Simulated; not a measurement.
# KRb3: a trial structure relaxed, part 2 of 3

Where does KRb3 go from the start given, A15 type (Pm-3n, No. 223)?

DFT PBE, scalar-relativistic, plane waves, PAW. Earlier steps stand in the parts before.

## Step 3: Full relaxation

The input, input.yaml:

```yaml
crystal:
  lattice:
    - [8.0411764949, 0.0, 0.0]
    - [0.0, 8.0411764949, 0.0]
    - [0.0, 0.0, 8.0411764949]
  atoms:
    - { symbol: K, position: [0.0, 0.0, 0.0] }
    - { symbol: K, position: [0.5, 0.5, 0.5] }
    - { symbol: Rb, position: [0.0, 0.5, 0.25] }
    - { symbol: Rb, position: [0.0, 0.5, 0.75] }
    - { symbol: Rb, position: [0.25, 0.0, 0.5] }
    - { symbol: Rb, position: [0.75, 0.0, 0.5] }
    - { symbol: Rb, position: [0.5, 0.75, 0.0] }
    - { symbol: Rb, position: [0.5, 0.25, 0.0] }
basis:
  ecutwfc: 420
kpoints:
  mp_grid: { grid: [6, 6, 6] }
hamiltonian:
  xc: pbe
scf:
  occupations: { method: gaussian, width: 0.1 }
output:
  forces: true
  stress: true
  eigenvalues: true
relax:
  adjacent_minimum: "off"
  f_tol: 0.01
  max_steps: 80
  cell: { stress_tol: 0.05 }
```

The run is started by

```
dft run input.yaml --threads 1 --pin off --max-ram 2560MiB --backend cpu --events-out ev --progress --plain --runs-dir out
```

Standard output:

```text
Warning: RAYON_NUM_THREADS=1 ignored (pool sized by the plan → 1); use --threads N
Engine: dft, aarch64-unknown-linux-gnu
Pseudopotentials: kind: paw
Pseudopotential: K, paw, valence charge 9, recommended cutoff 420 eV (normal), K.paw
Pseudopotential: Rb, paw, valence charge 9, recommended cutoff 420 eV (normal), Rb.paw
Functional definition: PBE
  parameter kappa = 0.804
  parameter beta = 0.06672455060314922
  exchange = pbe_x(kappa = kappa, mu = beta*pi^2/3)
  correlation = pbe_c(beta = beta)
Crystal: 8 atoms, lattice volume = 519.947 Å³
Basis set: ecut = 420 eV, 10131 PW (Γ), exchange–correlation on 108×108×108 points (8 copies of the dense FFT grid, shifted against one another)
Bands: 44, of which v1, the nominal top of the filled ones, is band 36 counted from 1 (35 counted from 0)
Symmetry: 48 space group operations
Space group: Pm-3n (ITA 223), of the structure as read, at distance tolerance 8.0e-5 Å
k-points: 20 of 216
Non-local potential: K, projectors of the file, l = 0: 3, l = 1: 2, l = 2: 2
Non-local potential: Rb, projectors of the file, l = 0: 3, l = 1: 2, l = 2: 2
PAW form: soft (Blöchl's): semilocal exchange-correlation on the pseudo side does not see the compensation charge
PAW one-centre angular grid: K, 110 points (default); XC on 64 Gauss nodes
PAW one-centre angular grid: Rb, 110 points (default); XC on 64 Gauss nodes
Initial density: superposition of atomic densities (neutral atoms: chi_scale 0, normalization atom), corrected by the library's trained network
Initial wavefunctions: pseudopotential atomic-orbital guess
Functional: x = pbe(κ = 0.804, μ = 0.2195149727645171), c = pbe(β = 0.06672455060314922)
SCF iter   1: F=—  HF=-22678.922158 eV  |F-HF|=—  |Δ(HF+E_count)|=         —  Δρ=7.27e-4  dr2=1.30e-2  ethr=1.77e-3  ⟨swp⟩=11.8  Hψ=4506  notcnv=0  defer=1
preconditioner: auto → Kerker (q_TF=auto, 1.962 Å⁻¹)  [metal: Δε(μ)=0.036 eV  Ē_g=1.834 eV  σ=0.100 eV  W_gap=0.20  n_scr=80 (ndim 8)  ℏωp=4.6 eV  f_vac=0.000  D(μ)=6.91/eV (n_scr^D=26)]
SCF iter   2: F=—  HF=-22678.922617 eV  |F-HF|=—  |Δ(HF+E_count)|=   4.59e-4  Δρ=5.67e-4  dr2=9.12e-3  ethr=1.80e-5  ⟨swp⟩=2.4  Hψ=1215  notcnv=0  defer=1
SCF iter   3: F=—  HF=-22678.921036 eV  |F-HF|=—  |Δ(HF+E_count)|=   1.58e-3  Δρ=2.68e-4  dr2=2.43e-3  ethr=1.27e-5  ⟨swp⟩=2.0  Hψ=928  notcnv=0  defer=1
SCF iter   4: F=—  HF=-22678.920095 eV  |F-HF|=—  |Δ(HF+E_count)|=   9.41e-4  Δρ=7.34e-5  dr2=6.20e-5  ethr=3.38e-6  ⟨swp⟩=2.0  Hψ=946  notcnv=0  defer=1
SCF iter   5: F=—  HF=-22678.920379 eV  |F-HF|=—  |Δ(HF+E_count)|=   2.84e-4  Δρ=3.25e-5  dr2=8.12e-6  ethr=8.62e-8  ⟨swp⟩=2.4  Hψ=1437  notcnv=0  defer=1
SCF iter   6: F=—  HF=-22678.920385 eV  |F-HF|=—  |Δ(HF+E_count)|=   6.10e-6  Δρ=7.70e-6  dr2=5.23e-7  ethr=1.13e-8  ⟨swp⟩=3.0  Hψ=1524  notcnv=0  defer=1
SCF iter   7: F=-22678.920385 eV  HF=-22678.920385 eV  |F-HF|=3.28e-8  |Δ(HF+E_count)|=   4.33e-7  Δρ=2.07e-6  dr2=3.96e-8  ethr=1.39e-10  ⟨swp⟩=15.2  Hψ=4803  notcnv=0
SCF 1 converged in 7 iterations: F = -22678.920385 eV  dr2 = 3.96e-8
relax step   1: F+E_penalty+E_count = -22678.92038509 eV  Δ(F+E_penalty+E_count) = +0.000e0 eV  max|allowed force component| = 8.674e-19 eV/Å  Δτ_max = 0.0000 Å  P = +1.491 GPa  Ω = 519.947 Å³  (7 SCF iters, dr2 threshold 1.00e-7 eV, accepted)
Crystal: 8 atoms, lattice volume = 548.228 Å³
Basis set: ecut = 420 eV, 10827 PW (Γ), exchange–correlation on 108×108×108 points (8 copies of the dense FFT grid, shifted against one another)
Initial density: handed on by an earlier stage of this run
Initial wavefunctions: those handed on with the density
iter 1 solved again at ethr=1.79e-6 eV; its pass at ethr=3.10e-3 eV (dr2=1.29e-3 eV) is discarded
SCF iter   1: F=—  HF=-22679.148897 eV  |F-HF|=—  |Δ(HF+E_count)|=         —  Δρ=2.82e-4  dr2=1.30e-3  ethr=1.79e-6  ⟨swp⟩=3.2  Hψ=5056  notcnv=0
preconditioner: auto → Kerker (q_TF=auto, 1.945 Å⁻¹)  [metal: Δε(μ)=0.028 eV  Ē_g=1.802 eV  σ=0.100 eV  W_gap=0.16  n_scr=80 (ndim 8)  ℏωp=4.5 eV  f_vac=0.000  D(μ)=7.14/eV (n_scr^D=32)]
SCF iter   2: F=—  HF=-22679.148690 eV  |F-HF|=—  |Δ(HF+E_count)|=   2.07e-4  Δρ=1.88e-4  dr2=6.59e-4  ethr=1.79e-6  ⟨swp⟩=1.0  Hψ=880  notcnv=0
SCF iter   3: F=—  HF=-22679.148741 eV  |F-HF|=—  |Δ(HF+E_count)|=   5.08e-5  Δρ=6.86e-5  dr2=5.43e-5  ethr=9.16e-7  ⟨swp⟩=2.1  Hψ=1351  notcnv=0
SCF iter   4: F=—  HF=-22679.148743 eV  |F-HF|=—  |Δ(HF+E_count)|=   1.75e-6  Δρ=1.58e-5  dr2=3.27e-6  ethr=7.54e-8  ⟨swp⟩=2.0  Hψ=967  notcnv=0
SCF iter   5: F=-22679.148742 eV  HF=-22679.148743 eV  |F-HF|=2.10e-7  |Δ(HF+E_count)|=   5.90e-8  Δρ=5.19e-6  dr2=4.70e-7  ethr=1.11e-9  ⟨swp⟩=9.0  Hψ=4271  notcnv=0
SCF 2 converged in 5 iterations: F = -22679.148742 eV  dr2 = 4.70e-7
relax step   2: F+E_penalty+E_count = -22679.14874243 eV  Δ(F+E_penalty+E_count) = -2.284e-1 eV  max|allowed force component| = 4.183e-18 eV/Å  Δτ_max = 0.0000 Å  P = +1.111 GPa  Ω = 548.228 Å³  energy of the carried Pulay correction = -6.026e-5 eV  (5 SCF iters, dr2 threshold 8.00e-7 eV, accepted)
Crystal: 8 atoms, lattice volume = 630.837 Å³
Basis set: ecut = 420 eV, 12293 PW (Γ), exchange–correlation on 108×108×108 points (8 copies of the dense FFT grid, shifted against one another)
iter 1 solved again at ethr=7.79e-6 eV; its pass at ethr=3.10e-3 eV (dr2=5.61e-3 eV) is discarded
SCF iter   1: F=—  HF=-22679.511789 eV  |F-HF|=—  |Δ(HF+E_count)|=         —  Δρ=5.89e-4  dr2=7.19e-3  ethr=7.79e-6  ⟨swp⟩=3.0  Hψ=5109  notcnv=0
preconditioner: auto → Kerker (q_TF=auto, 1.900 Å⁻¹)  [metal: Δε(μ)=0.006 eV  Ē_g=1.718 eV  σ=0.100 eV  W_gap=0.03  n_scr=80 (ndim 8)  ℏωp=4.2 eV  f_vac=0.000  D(μ)=7.44/eV (n_scr^D=26)]
SCF iter   2: F=—  HF=-22679.510468 eV  |F-HF|=—  |Δ(HF+E_count)|=   1.32e-3  Δρ=3.93e-4  dr2=3.73e-3  ethr=7.79e-6  ⟨swp⟩=1.0  Hψ=880  notcnv=0
SCF iter   3: F=—  HF=-22679.509364 eV  |F-HF|=—  |Δ(HF+E_count)|=   1.10e-3  Δρ=1.37e-4  dr2=3.47e-4  ethr=5.18e-6  ⟨swp⟩=2.7  Hψ=1630  notcnv=0
SCF iter   4: F=—  HF=-22679.509789 eV  |F-HF|=—  |Δ(HF+E_count)|=   4.26e-4  Δρ=3.24e-5  dr2=2.08e-5  ethr=4.81e-7  ⟨swp⟩=2.0  Hψ=968  notcnv=0
SCF iter   5: F=—  HF=-22679.509789 eV  |F-HF|=—  |Δ(HF+E_count)|=   7.30e-8  Δρ=1.32e-5  dr2=2.95e-6  ethr=2.89e-8  ⟨swp⟩=3.0  Hψ=1542  notcnv=0
SCF iter   6: F=-22679.509789 eV  HF=-22679.509789 eV  |F-HF|=3.65e-8  |Δ(HF+E_count)|=   3.28e-7  Δρ=3.83e-6  dr2=2.30e-7  ethr=1.11e-9  ⟨swp⟩=9.9  Hψ=4173  notcnv=0
SCF 3 converged in 6 iterations: F = -22679.509789 eV  dr2 = 2.30e-7
relax step   3: F+E_penalty+E_count = -22679.50978878 eV  Δ(F+E_penalty+E_count) = -3.610e-1 eV  max|allowed force component| = 3.415e-18 eV/Å  Δτ_max = 0.0000 Å  P = +0.364 GPa  Ω = 630.837 Å³  energy of the carried Pulay correction = -2.194e-4 eV  (6 SCF iters, dr2 threshold 8.00e-7 eV, accepted)
Crystal: 8 atoms, lattice volume = 680.730 Å³
Basis set: ecut = 420 eV, 13301 PW (Γ), exchange–correlation on 108×108×108 points (8 copies of the dense FFT grid, shifted against one another)
iter 1 solved again at ethr=1.37e-6 eV; its pass at ethr=3.10e-3 eV (dr2=9.84e-4 eV) is discarded
SCF iter   1: F=—  HF=-22679.576347 eV  |F-HF|=—  |Δ(HF+E_count)|=         —  Δρ=2.52e-4  dr2=1.39e-3  ethr=1.37e-6  ⟨swp⟩=3.5  Hψ=5145  notcnv=0
preconditioner: auto → Kerker (q_TF=auto, 1.876 Å⁻¹)  [metal: Δε(μ)=0.006 eV  Ē_g=1.670 eV  σ=0.100 eV  W_gap=0.03  n_scr=80 (ndim 8)  ℏωp=4.0 eV  f_vac=0.000  D(μ)=7.62/eV (n_scr^D=26)]
SCF iter   2: F=—  HF=-22679.576186 eV  |F-HF|=—  |Δ(HF+E_count)|=   1.61e-4  Δρ=1.64e-4  dr2=7.22e-4  ethr=1.37e-6  ⟨swp⟩=1.0  Hψ=880  notcnv=0
SCF iter   3: F=—  HF=-22679.575997 eV  |F-HF|=—  |Δ(HF+E_count)|=   1.89e-4  Δρ=5.87e-5  dr2=8.06e-5  ethr=1.00e-6  ⟨swp⟩=2.7  Hψ=1415  notcnv=0
SCF iter   4: F=—  HF=-22679.576916 eV  |F-HF|=—  |Δ(HF+E_count)|=   9.19e-4  Δρ=1.60e-5  dr2=5.13e-6  ethr=1.12e-7  ⟨swp⟩=2.1  Hψ=1011  notcnv=0
SCF iter   5: F=—  HF=-22679.576916 eV  |F-HF|=—  |Δ(HF+E_count)|=   1.15e-7  Δρ=6.67e-6  dr2=7.45e-7  ethr=7.13e-9  ⟨swp⟩=2.0  Hψ=1456  notcnv=0
SCF iter   6: F=-22679.576916 eV  HF=-22679.576916 eV  |F-HF|=7.91e-9  |Δ(HF+E_count)|=   9.51e-8  Δρ=1.85e-6  dr2=6.53e-8  ethr=4.60e-10  ⟨swp⟩=9.2  Hψ=3997  notcnv=0
SCF 4 converged in 6 iterations: F = -22679.576916 eV  dr2 = 6.53e-8
relax step   4: F+E_penalty+E_count = -22679.57691595 eV  Δ(F+E_penalty+E_count) = -6.713e-2 eV  max|allowed force component| = 2.476e-18 eV/Å  Δτ_max = 0.0000 Å  P = +0.083 GPa  Ω = 680.730 Å³  energy of the carried Pulay correction = -3.050e-4 eV  (6 SCF iters, dr2 threshold 3.31e-7 eV, accepted)
Crystal: 8 atoms, lattice volume = 697.084 Å³
Basis set: ecut = 420 eV, 13613 PW (Γ), exchange–correlation on 108×108×108 points (8 copies of the dense FFT grid, shifted against one another)
iter 1 solved again at ethr=1.55e-7 eV; its pass at ethr=3.10e-3 eV (dr2=1.11e-4 eV) is discarded
SCF iter   1: F=—  HF=-22679.580477 eV  |F-HF|=—  |Δ(HF+E_count)|=         —  Δρ=7.11e-5  dr2=1.07e-4  ethr=1.55e-7  ⟨swp⟩=4.0  Hψ=5310  notcnv=0
preconditioner: auto → Kerker (q_TF=auto, 1.869 Å⁻¹)  [metal: Δε(μ)=0.006 eV  Ē_g=1.655 eV  σ=0.100 eV  W_gap=0.03  n_scr=80 (ndim 8)  ℏωp=4.0 eV  f_vac=0.000  D(μ)=7.68/eV (n_scr^D=26)]
SCF iter   2: F=—  HF=-22679.580476 eV  |F-HF|=—  |Δ(HF+E_count)|=   1.48e-6  Δρ=4.66e-5  dr2=5.82e-5  ethr=1.48e-7  ⟨swp⟩=1.0  Hψ=880  notcnv=0
SCF iter   3: F=—  HF=-22679.581188 eV  |F-HF|=—  |Δ(HF+E_count)|=   7.13e-4  Δρ=1.89e-5  dr2=6.40e-6  ethr=8.09e-8  ⟨swp⟩=2.6  Hψ=1457  notcnv=0
SCF iter   4: F=—  HF=-22679.581574 eV  |F-HF|=—  |Δ(HF+E_count)|=   3.86e-4  Δρ=6.45e-6  dr2=5.91e-7  ethr=8.89e-9  ⟨swp⟩=2.0  Hψ=1237  notcnv=0
SCF iter   5: F=—  HF=-22679.581574 eV  |F-HF|=—  |Δ(HF+E_count)|=   5.12e-8  Δρ=1.85e-6  dr2=6.54e-8  ethr=8.21e-10  ⟨swp⟩=2.3  Hψ=1480  notcnv=0
SCF iter   6: F=-22679.581574 eV  HF=-22679.581574 eV  |F-HF|=1.49e-10  |Δ(HF+E_count)|=   1.16e-8  Δρ=5.11e-7  dr2=5.52e-9  ethr=2.41e-11  ⟨swp⟩=6.8  Hψ=3454  notcnv=0
SCF 5 converged in 6 iterations: F = -22679.581574 eV  dr2 = 5.52e-9
relax step   5: F+E_penalty+E_count = -22679.58157437 eV  Δ(F+E_penalty+E_count) = -4.658e-3 eV  max|allowed force component| = 2.842e-18 eV/Å  Δτ_max = 0.0000 Å  P = +0.010 GPa  Ω = 697.084 Å³  energy of the carried Pulay correction = -3.316e-4 eV  (6 SCF iters, dr2 threshold 1.74e-8 eV, accepted)
Basis set: ecut = 420 eV, 13613 PW (Γ), exchange–correlation on 120×120×120 points (8 copies of the dense FFT grid, shifted against one another)
Initial wavefunctions: pseudopotential atomic-orbital guess (no wavefunctions were taken with the density)
iter 1 solved again at ethr=7.17e-8 eV; its pass at ethr=3.10e-3 eV (dr2=5.16e-5 eV) is discarded
SCF iter   1: F=—  HF=-22679.583424 eV  |F-HF|=—  |Δ(HF+E_count)|=         —  Δρ=5.80e-5  dr2=3.65e-6  ethr=7.17e-8  ⟨swp⟩=6.8  Hψ=7480  notcnv=0
preconditioner: auto → Kerker (q_TF=auto, 1.869 Å⁻¹)  [metal: Δε(μ)=0.005 eV  Ē_g=1.655 eV  σ=0.100 eV  W_gap=0.03  n_scr=80 (ndim 8)  ℏωp=4.0 eV  f_vac=0.000  D(μ)=7.67/eV (n_scr^D=26)]
SCF iter   2: F=—  HF=-22679.583191 eV  |F-HF|=—  |Δ(HF+E_count)|=   2.33e-4  Δρ=2.97e-5  dr2=8.22e-7  ethr=5.08e-9  ⟨swp⟩=2.1  Hψ=1529  notcnv=0
SCF iter   3: F=—  HF=-22679.583194 eV  |F-HF|=—  |Δ(HF+E_count)|=   3.15e-6  Δρ=2.40e-6  dr2=1.88e-8  ethr=1.14e-9  ⟨swp⟩=2.0  Hψ=1605  notcnv=0
SCF iter   4: F=—  HF=-22679.583194 eV  |F-HF|=—  |Δ(HF+E_count)|=   1.63e-8  Δρ=3.78e-7  dr2=5.50e-9  ethr=2.61e-11  ⟨swp⟩=2.0  Hψ=1407  notcnv=0
SCF iter   5: F=—  HF=-22679.583194 eV  |F-HF|=—  |Δ(HF+E_count)|=   1.09e-9  Δρ=1.95e-7  dr2=7.02e-10  ethr=7.65e-12  ⟨swp⟩=2.0  Hψ=968  notcnv=0
SCF iter   6: F=-22679.583194 eV  HF=-22679.583194 eV  |F-HF|=7.28e-12  |Δ(HF+E_count)|=  1.60e-10  Δρ=3.46e-8  dr2=7.36e-12  ethr=1.00e-12  ⟨swp⟩=6.8  Hψ=4155  notcnv=0
SCF 6 converged in 6 iterations: F = -22679.583194 eV  dr2 = 7.36e-12
relax step   6: F+E_penalty+E_count = -22679.58319405 eV  Δ(F+E_penalty+E_count) = -1.620e-3 eV  max|allowed force component| = 3.420e-18 eV/Å  Δτ_max = 0.0000 Å  P = +0.015 GPa  Ω = 697.084 Å³  stress off target by 1.47e-2 GPa  SCF on the basis re-selected at this cell (its energy is not comparable with the rows above)  (6 SCF iters)
basis re-selected at this cell: Δ(F+E_penalty+E_count) = -1.620e-3 eV, ΔP = +0.005 GPa vs the last step (what re-selecting the basis moved, of the pressure what is left beyond the Pulay correction that the steps carried, after the strain that the cell walked since its last selection, with what the two solves' SCF thresholds leave and, on support functions, any second-order correction that the steps lacked; it is no measure of the basis error at this ecutwfc). The dense FFT grid was sized anew with the basis: this SCF ran on 60×60×60 points, the steps before it on 54×54×54, so part of this shift can come from that change (see relax.cell in the input reference). This SCF's stress stands 1.47e-2 GPa from its target on what of the cell is left free (relax.cell.stress_tol is 5.00e-2 GPa) and its largest allowed force component is 3.42e-18 eV/Å (relax.f_tol is 1.00e-2 eV/Å): within both
SCF converged after 6 iterations
Free energy (F): -22679.583194 eV
Harris-Foulkes:  -22679.583194 eV  (|F-HF|=7.28e-12)
Internal energy: -22679.544835 eV  (E = F + TS)
E sigma→0 (E₀):  -22679.564015 eV
Entropy (-TS):   -0.038359 eV (-4.795 meV/atom)
Fermi energy:    1.882897 eV
--- Per-component energies (eV) ---
  E_band       = -1001.686684
  E_kinetic    = 1648.827810
  E_local      = -5795.409645  (includes V_loc(G=0)·N_el)
  E_nonlocal   = 1067.440457
  E_hartree    = 1747.032691
  E_xc         = -1042.995198
  E_vxc        = -1136.961614  (∫ρ·V_xc dr)
  E_paw        = -17271.822632  (= ΣΔE_a)
  E_vpaw       = -279.649051  (= ΣTr[D̂ρ^β])
  E_aug_tail   = -0.000012  (compensation charges beyond the density's cutoff)
  E_ewald      = -3032.618307
  E_smearing   = -0.038359  (= −TS)
  E_closure    = 0.000000  (closes the sum)
  Σ components = -22679.583194   (vs F -22679.583194, Δ=0.00e0)
--- Forces (eV/Å), atoms counted from 1 ---
  atom   1  K      0.00000000     0.00000000     0.00000000
  atom   2  K      0.00000000    -0.00000000     0.00000000
  atom   3  Rb     0.00000000     0.00000000    -0.00000000
  atom   4  Rb    -0.00000000    -0.00000000     0.00000000
  atom   5  Rb     0.00000000     0.00000000     0.00000000
  atom   6  Rb    -0.00000000    -0.00000000    -0.00000000
  atom   7  Rb     0.00000000     0.00000000     0.00000000
  atom   8  Rb    -0.00000000    -0.00000000    -0.00000000
  max |Σ_I F_I| component: 1.55e-18 eV/Å
--- Stress (GPa, compression-positive) ---
        0.014665      -0.000000       0.000000
       -0.000000       0.014665       0.000000
        0.000000       0.000000       0.014665
  P = ⅓ Tr σ = 0.0147 GPa (0.147 kbar)
--- Band table (eV; the first three rows and the last of 20) ---
  k-point 0: bands = ["-30.3265", "-30.3265", "-27.0169", "-27.0156", "-27.0156", "-27.0085", "-27.0085", "-27.0085", "-13.8075", "-13.8075", "-13.8075", "-13.8074", "-13.8074", "-13.8074", "-11.2175", "-11.2175", "-11.2051", "-11.1107", "-11.1107", "-11.1107", "-11.0815", "-11.0815", "-11.0815", "-11.0810", "-11.0810", "-11.0810", "-11.0726", "-11.0726", "-11.0726", "-11.0429", "-11.0429", "-11.0429", "-0.1246", "1.7673", "1.8790", "1.8790", "2.0660", "2.0660", "2.0660", "3.2439", "3.2439", "3.2439", "3.3292", "3.3292"]
  k-point 1: bands = ["-30.3265", "-30.3265", "-27.0167", "-27.0157", "-27.0153", "-27.0090", "-27.0085", "-27.0085", "-13.8075", "-13.8075", "-13.8074", "-13.8074", "-13.8074", "-13.8074", "-11.2171", "-11.2130", "-11.1992", "-11.1103", "-11.1103", "-11.1086", "-11.0844", "-11.0844", "-11.0835", "-11.0804", "-11.0777", "-11.0777", "-11.0733", "-11.0733", "-11.0732", "-11.0546", "-11.0429", "-11.0429", "-0.0587", "1.3670", "1.8522", "1.9408", "2.1017", "2.1017", "2.5810", "2.9852", "2.9852", "3.0063", "3.1396", "3.3113"]
  k-point 2: bands = ["-30.3265", "-30.3265", "-27.0164", "-27.0159", "-27.0141", "-27.0104", "-27.0085", "-27.0085", "-13.8075", "-13.8075", "-13.8074", "-13.8074", "-13.8074", "-13.8073", "-11.2159", "-11.2124", "-11.1711", "-11.1096", "-11.1096", "-11.1031", "-11.0900", "-11.0861", "-11.0861", "-11.0851", "-11.0789", "-11.0760", "-11.0760", "-11.0747", "-11.0739", "-11.0739", "-11.0430", "-11.0430", "0.1354", "0.8662", "1.9897", "2.1030", "2.2018", "2.2018", "2.6584", "2.6973", "2.6973", "2.8150", "3.1964", "3.3815"]
  k-point 19: bands = ["-30.3265", "-30.3265", "-27.0123", "-27.0123", "-27.0123", "-27.0123", "-27.0123", "-27.0123", "-13.8074", "-13.8074", "-13.8074", "-13.8074", "-13.8074", "-13.8074", "-11.1311", "-11.1311", "-11.1311", "-11.1311", "-11.1311", "-11.1311", "-11.1036", "-11.1036", "-11.0848", "-11.0848", "-11.0848", "-11.0848", "-11.0848", "-11.0848", "-11.0781", "-11.0781", "-11.0781", "-11.0781", "1.4507", "1.4507", "1.5055", "1.5055", "1.5055", "1.5055", "1.5055", "1.5055", "4.0205", "4.0205", "4.0205", "4.0205"]
--- Relaxed structure (5 steps of the walk, 5 accepted, 1 SCFs on fresh bases) ---
  F+E_penalty+E_count = -22679.58319405 eV   max|allowed force component| = 3.420e-18 eV/Å   (the final SCF, on the basis selected at the relaxed cell)
  cell:  # Å, volume = 697.0842 Å³
    - [8.866694657329072, 7.318533788671498e-33, 1.1555579666323415e-33]
    - [1.6691392851356036e-33, 8.866694657329072, 1.2839532962581572e-34]
    - [1.4123486258839729e-33, 3.851859888774472e-34, 8.866694657329072]
  atoms:
    - { symbol: K, position: [-3.41907708280618e-34, 1.8120625155876599e-34, -1.8924054474486478e-35] }
    - { symbol: K, position: [0.5, 0.5, 0.5] }
    - { symbol: Rb, position: [1.5437069877220644e-36, 0.5, 0.25] }
    - { symbol: Rb, position: [3.040634975816145e-36, 0.5, 0.7500000000000001] }
    - { symbol: Rb, position: [0.25, 5.172198058862633e-35, 0.5] }
    - { symbol: Rb, position: [0.7500000000000001, 3.675270070768538e-35, 0.5] }
    - { symbol: Rb, position: [0.5, 0.7500000000000001, 1.3259897269536666e-35] }
    - { symbol: Rb, position: [0.5, 0.25, 1.2760921273505292e-35] }
```

Run time: 3.1 min. Hardware: 1 thread of Arm Neoverse V1, shared host; peak memory 0.87 GiB.

The steps of the relaxation:

```csv
step,energy from step 1 (eV/cell),largest force component (eV/Å),pressure (GPa),volume (Å³)
1,0.0000,0.0000,1.49,519.95
2,-0.2284,0.0000,1.11,548.23
3,-0.5894,0.0000,0.36,630.84
4,-0.6565,0.0000,0.08,680.73
5,-0.6612,0.0000,0.01,697.08
6,-0.6628,0.0000,0.01,697.08
```

Step 1 is the start. Step 6 repeats the geometry before it on a plane-wave basis chosen anew for that cell, so its energy need not be comparable with the rows above.

|  | before | after | change |
| --- | --- | --- | --- |
| a (Å) | 8.041 | 8.867 | +10.3 % |
| b (Å) | 8.041 | 8.867 | +10.3 % |
| c (Å) | 8.041 | 8.867 | +10.3 % |
| volume (Å³/atom) | 64.99 | 87.14 | +34.1 % |
| shortest distance (Å) | 4.021 | 4.433 | +10.3 % |
| space group (0.01 Å) | Pm-3n | Pm-3n | same |

The run keeps the 48 symmetry operations of the start, so it could not have lowered the symmetry.

[end of part 2 of 3]
